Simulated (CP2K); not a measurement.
**revPBE/QZV2P-GTH (core potential, ngrids 4) run of C2H3BO (SMILES BC1=CO1)**

Aim: the energy difference between two shapes of C2H3BO at revPBE/QZV2P-GTH (core potential, ngrids 4), from 2 runs. 

The calculation is run with CP2K 2026.2.

2 further runs of the same task are left out: 2 that didn't finish.

**1. The structure to begin with**

The species is C2H3BO (7 atoms), meant as a singlet with charge 0. SMILES: `BC1=CO1`. Geometry: relaxed at GFN2-xTB.

Bond lengths: B1–C2 1.459 Å, C2–C3 1.313 Å, C3–O4 1.296 Å, B1–H5 1.165 Å, B1–H6 1.169 Å, C3–H7 1.072 Å. Angles: B1–C2–C3 178.5°, C2–C3–O4 81.5°, C2–B1–H5 122.5°, C2–B1–H6 115.3°, C2–C3–H7 148.0°, O4–C3–H7 130.5°, H5–B1–H6 122.2°. A long bond or contact: C2–O4 1.702 Å.

**2. The charge distribution at revPBE/QZV2P-GTH (core potential, ngrids 4)**

molecule.pdb reads:

```
HETATM    1 B    MOL A   1      -0.941   0.867  -0.406  1.00  0.00           B
HETATM    2 C    MOL A   1       0.121  -0.013   0.069  1.00  0.00           C
HETATM    3 C    MOL A   1       1.090  -0.779   0.514  1.00  0.00           C
HETATM    4 O    MOL A   1       0.394  -1.685  -0.098  1.00  0.00           O
HETATM    5 H    MOL A   1      -1.840   0.479  -1.037  1.00  0.00           H
HETATM    6 H    MOL A   1      -0.829   1.991  -0.106  1.00  0.00           H
HETATM    7 H    MOL A   1       2.006  -0.859   1.065  1.00  0.00           H
END
```

job.inp reads:

```
&GLOBAL
 PROJECT job
 RUN_TYPE ENERGY_FORCE
 PRINT_LEVEL MEDIUM
&END GLOBAL

&FORCE_EVAL
 METHOD Quickstep
 &DFT
  BASIS_SET_FILE_NAME GTH_BASIS_SETS
  POTENTIAL_FILE_NAME GTH_POTENTIALS
  ! Quickstep
  &QS
   METHOD GPW
   EPS_DEFAULT 1.0E-10
  &END QS
  ! plane-wave cutoff in Ry
  &MGRID
   CUTOFF 350
   REL_CUTOFF 60
   NGRIDS 4
  &END MGRID
  &POISSON
   PERIODIC NONE
   POISSON_SOLVER WAVELET
  &END POISSON
  ! SCF settings
  &SCF
   SCF_GUESS ATOMIC
   EPS_SCF 5.0E-07
   MAX_SCF 80
   ADDED_MOS 10
   &DIAGONALIZATION
    ALGORITHM STANDARD
   &END DIAGONALIZATION
   &MIXING
    METHOD DIRECT_P_MIXING
    ALPHA 0.4
   &END MIXING
  &END SCF
  ! functional
  &XC
   &XC_FUNCTIONAL
    &GGA_X_PBE_R
    &END GGA_X_PBE_R
    &GGA_C_PBE
    &END GGA_C_PBE
   &END XC_FUNCTIONAL
  &END XC
  &PRINT
   &MOMENTS
    PERIODIC F
    REFERENCE COM
    MAX_MOMENT 1
   &END MOMENTS
   &MO ON
    ENERGIES T
    OCCUPATION_NUMBERS T
    NDIGITS 6
    &EACH
     QS_SCF 0
    &END EACH
    ADD_LAST NUMERIC
   &END MO
   &HIRSHFELD ON
    SHAPE_FUNCTION DENSITY
   &END HIRSHFELD
   &VORONOI ON
    FILENAME =voronoi.txt
   &END VORONOI
   &E_DENSITY_CUBE
    STRIDE 2 2 2
   &END E_DENSITY_CUBE
   &ELF_CUBE
    STRIDE 2 2 2
   &END ELF_CUBE
   &V_HARTREE_CUBE
    STRIDE 2 2 2
   &END V_HARTREE_CUBE
  &END PRINT
 &END DFT
 &SUBSYS
  ! vacuum box
  &CELL
   ABC 10.8 10.8 10.8
   PERIODIC NONE
  &END CELL
  &TOPOLOGY
   COORD_FILE_NAME molecule.pdb
   COORD_FILE_FORMAT PDB
   CONN_FILE_FORMAT OFF
   &CENTER_COORDINATES
   &END CENTER_COORDINATES
  &END TOPOLOGY
  &KIND B
   BASIS_SET QZV2P-GTH-q3
   POTENTIAL GTH-PBE-q3
  &END KIND
  &KIND C
   BASIS_SET QZV2P-GTH-q4
   POTENTIAL GTH-PBE-q4
  &END KIND
  &KIND O
   BASIS_SET QZV2P-GTH-q6
   POTENTIAL GTH-PBE-q6
  &END KIND
  &KIND H
   BASIS_SET QZV2P-GTH-q1
   POTENTIAL GTH-PBE-q1
  &END KIND
 &END SUBSYS
 &PRINT
  &FORCES ON
  &END FORCES
 &END PRINT
&END FORCE_EVAL
```

Launch:

```console
$ OMP_NUM_THREADS=1 cp2k.psmp -i job.inp > job.out 2>&1
```

Output:

```text
CP2K| version string:                                       CP2K version 2026.2
[...]
 GLOBAL| Method name                                                        CP2K
[...]
 GLOBAL| Run type                                                   ENERGY_FORCE
[...]
 DFT| Spin restricted Kohn-Sham (RKS) calculation                            RKS
 DFT| Multiplicity                                                             1
[...]
 DFT| Charge                                                                   0
[...]
 FUNCTIONAL| GGA_X_PBE_R:
[...]
 FUNCTIONAL| GGA_C_PBE:
[...]
 QS| Method:                                                                 GPW
[...]
 QS| Density cutoff [a.u.]:                                                175.0
[...]
 QS| Relative density cutoff [a.u.]:                                        30.0
[...]
                             - Atoms:                                          7
[...]
                             - Spherical basis functions:                    134
[...]
 Number of electrons:                                                         20
[...]
     1 P_Mix/Diag. 0.40E+00    2.2     1.13933408       -31.5970025556 -3.16E+01
[...]
    21 DIIS/Diag.  0.25E-06    1.7     0.00000031       -31.9094245956 -8.88E-14
  *** SCF run converged in    21 steps ***
[...]
  Overlap energy of the core charge distribution:               0.00000886680799
  Self energy of the core charge distribution:                -78.48708379283249
  Core Hamiltonian energy:                                     23.58564062285878
  Hartree energy:                                              32.04922186521402
  Exchange-correlation energy:                                 -9.05721215769590
  Total energy:                                               -31.90942459564760
[...]
  Dipole moment [Debye]
    X=  0.2147274E+01 Y=  0.1230020E+00 Z=  0.1350876E+01  Total=      2.5398385
[...]
 ENERGY| Total FORCE_EVAL ( QS ) energy [hartree]            -31.909424595647650
 FORCES| Atomic forces [hartree/bohr]
 FORCES|   Atom     x               y               z               |f|
 FORCES|      1  1.24923059E-02 -8.61156073E-03  6.08877999E-03   1.63490038E-02
 FORCES|      2 -1.43119519E-02  3.47366826E-02 -2.14518679E-03   3.76307177E-02
 FORCES|      3 -3.83963491E-03  1.69042343E-03 -1.98013965E-03   4.63910343E-03
 FORCES|      4  2.79439820E-03 -3.87105929E-02 -7.95039077E-03   3.96172611E-02
 FORCES|      5 -1.04006045E-02 -4.68560699E-03 -7.39097799E-03   1.35924259E-02
 FORCES|      6  1.07079523E-03  1.41710485E-02  3.44833081E-03   1.46238232E-02
 FORCES|      7  1.11461305E-02 -6.41654123E-04  6.70401925E-03   1.30227424E-02
 FORCES| Sum    -1.04856151E-03 -2.05126016E-03 -3.22556515E-03
 FORCES| Total atomic force                                       3.96376337E-03
[...]
```

Wall time 42 s (1 thread of Arm Neoverse V1, shared host); peak memory 0.79 GiB.

Atomic charges (e):

```tsv
atom	Mulliken	Hirshfeld
B1	+0.086	+0.045
C2	+0.051	-0.032
C3	+0.073	+0.102
O4	-0.318	-0.134
H5	-0.007	-0.040
H6	-0.016	-0.044
H7	+0.130	+0.105
```

**3. The distorted shape at the same level**

molecule.pdb reads:

```
HETATM    1 B    MOL A   1      -0.945   0.854  -0.424  1.00  0.00           B
HETATM    2 C    MOL A   1       0.130   0.001   0.078  1.00  0.00           C
HETATM    3 C    MOL A   1       1.054  -0.753   0.511  1.00  0.00           C
HETATM    4 O    MOL A   1       0.363  -1.666  -0.100  1.00  0.00           O
HETATM    5 H    MOL A   1      -1.855   0.464  -1.032  1.00  0.00           H
HETATM    6 H    MOL A   1      -0.844   1.964  -0.146  1.00  0.00           H
HETATM    7 H    MOL A   1       1.981  -0.879   1.079  1.00  0.00           H
END
```

job.inp reads:

```
&GLOBAL
  PROJECT job
  RUN_TYPE ENERGY_FORCE
  PRINT_LEVEL MEDIUM
&END
&FORCE_EVAL
  METHOD QUICKSTEP
  &DFT
    BASIS_SET_FILE_NAME GTH_BASIS_SETS
    POTENTIAL_FILE_NAME GTH_POTENTIALS
    CHARGE 0
    MULTIPLICITY 1
    &QS
      METHOD GPW
      EPS_DEFAULT 1.0E-10
    &END
    &MGRID
      CUTOFF 350
      REL_CUTOFF 60
      NGRIDS 4
    &END
    # cluster boundary conditions
    &POISSON
      PERIODIC NONE
      POISSON_SOLVER WAVELET
    &END
    &SCF
      SCF_GUESS ATOMIC
      EPS_SCF 5.0E-07
      MAX_SCF 40
      &OT ON
        MINIMIZER CG
        PRECONDITIONER FULL_SINGLE_INVERSE
      &END
      &OUTER_SCF
        EPS_SCF 5.0E-07
        MAX_SCF 10
      &END
    &END
    &XC
      &XC_FUNCTIONAL
        &GGA_X_PBE_R
        &END
        &GGA_C_PBE
        &END
      &END
    &END
    &PRINT
      &MOMENTS
        PERIODIC F
        REFERENCE COM
        MAX_MOMENT 1
      &END
      &MO_CUBES
        NLUMO 3
        NHOMO -1
        WRITE_CUBE F
      &END
      &HIRSHFELD ON
        SHAPE_FUNCTION DENSITY
      &END
      &VORONOI ON
        FILENAME =voronoi.txt
      &END
      &E_DENSITY_CUBE
        STRIDE 2 2 2
      &END
      &ELF_CUBE
        STRIDE 2 2 2
      &END
      &V_HARTREE_CUBE
        STRIDE 2 2 2
      &END
    &END
  &END
  &SUBSYS
    # vacuum box
    &CELL
      ABC [angstrom] 10.8 10.8 10.8
      PERIODIC NONE
    &END
    &TOPOLOGY
      COORD_FILE_NAME molecule.pdb
      COORD_FILE_FORMAT PDB
      CONN_FILE_FORMAT OFF
      &CENTER_COORDINATES
      &END
    &END
    &KIND B
      BASIS_SET QZV2P-GTH-q3
      POTENTIAL GTH-PBE-q3
    &END
    &KIND C
      BASIS_SET QZV2P-GTH-q4
      POTENTIAL GTH-PBE-q4
    &END
    &KIND O
      BASIS_SET QZV2P-GTH-q6
      POTENTIAL GTH-PBE-q6
    &END
    &KIND H
      BASIS_SET QZV2P-GTH-q1
      POTENTIAL GTH-PBE-q1
    &END
  &END
  # extra output
  &PRINT
    &FORCES ON
    &END
  &END
&END
```

Launch:

```console
$ OMP_NUM_THREADS=1 cp2k.psmp -i job.inp > job.out 2>&1
```

Output (excerpt; [...] marks lines left out):

```text
CP2K| version string:                                       CP2K version 2026.2
[...]
 GLOBAL| Method name                                                        CP2K
[...]
 GLOBAL| Run type                                                   ENERGY_FORCE
[...]
 DFT| Spin restricted Kohn-Sham (RKS) calculation                            RKS
 DFT| Multiplicity                                                             1
[...]
 DFT| Charge                                                                   0
[...]
 FUNCTIONAL| GGA_X_PBE_R:
[...]
 FUNCTIONAL| GGA_C_PBE:
[...]
 QS| Method:                                                                 GPW
[...]
 QS| Density cutoff [a.u.]:                                                175.0
[...]
 QS| Relative density cutoff [a.u.]:                                        30.0
[...]
                             - Atoms:                                          7
[...]
                             - Spherical basis functions:                    134
[...]
 Number of electrons:                                                         20
[...]
     1 OT CG       0.80E-01    2.2     0.10898044       -29.6822203021 -2.97E+01
[...]
     4 OT CG       0.73E-01    1.7     0.00000029       -31.9045244924 -4.30E-11
  *** SCF run converged in     4 steps ***
[...]
  Overlap energy of the core charge distribution:               0.00001238687870
  Self energy of the core charge distribution:                -78.48708379283249
  Core Hamiltonian energy:                                     23.68798640367148
  Hartree energy:                                              31.97875098932900
  Exchange-correlation energy:                                 -9.08419047948922
  Total energy:                                               -31.90452449244254
[...]
  Dipole moment [Debye]
    X=  0.2023497E+01 Y=  0.2585299E+00 Z=  0.1312134E+01  Total=      2.4255052
[...]
 HOMO - LUMO gap [eV] :    2.698950
[...]
 ENERGY| Total FORCE_EVAL ( QS ) energy [hartree]            -31.904524492448026
[...]
```

It took 2.1 min on 1 thread of Arm Neoverse V1, shared host; peak memory 0.79 GiB.

Atomic charges (e):

```tsv
atom	Mulliken	Hirshfeld
B1	+0.080	+0.055
C2	+0.066	-0.030
C3	+0.061	+0.093
O4	-0.324	-0.137
H5	-0.003	-0.038
H6	-0.011	-0.046
H7	+0.131	+0.103
```

**4. Outcome**

Level: revPBE/QZV2P-GTH (core potential, ngrids 4).

| quantity | value |
| --- | --- |
| first shape: total energy | -31.90942 Eh |
| first shape: dipole moment | 2.54 D |
| first shape: HOMO energy | -5.83 eV |
| first shape: LUMO energy | -3.22 eV |
| first shape: HOMO–LUMO gap | 2.61 eV |
| first shape: largest force on an atom | 2.037 eV/Å |
| distorted shape: total energy | -31.90452 Eh |
| distorted shape: dipole moment | 2.43 D |
| distorted shape: HOMO energy | -5.84 eV |
| distorted shape: LUMO energy | -3.15 eV |
| distorted shape: HOMO–LUMO gap | 2.70 eV |
| distorted shape: largest force on an atom | 4.681 eV/Å |
| energy change with the atoms displaced | 0.133 eV |

What this shows: With the atoms displaced the energy rises by 0.13 eV (3.1 kcal/mol). The first shape isn't relaxed at this level, so the change isn't measured from a minimum. The largest force (first shape) is 2.04 eV/Å: the shape isn't a stationary point for this species at this level.
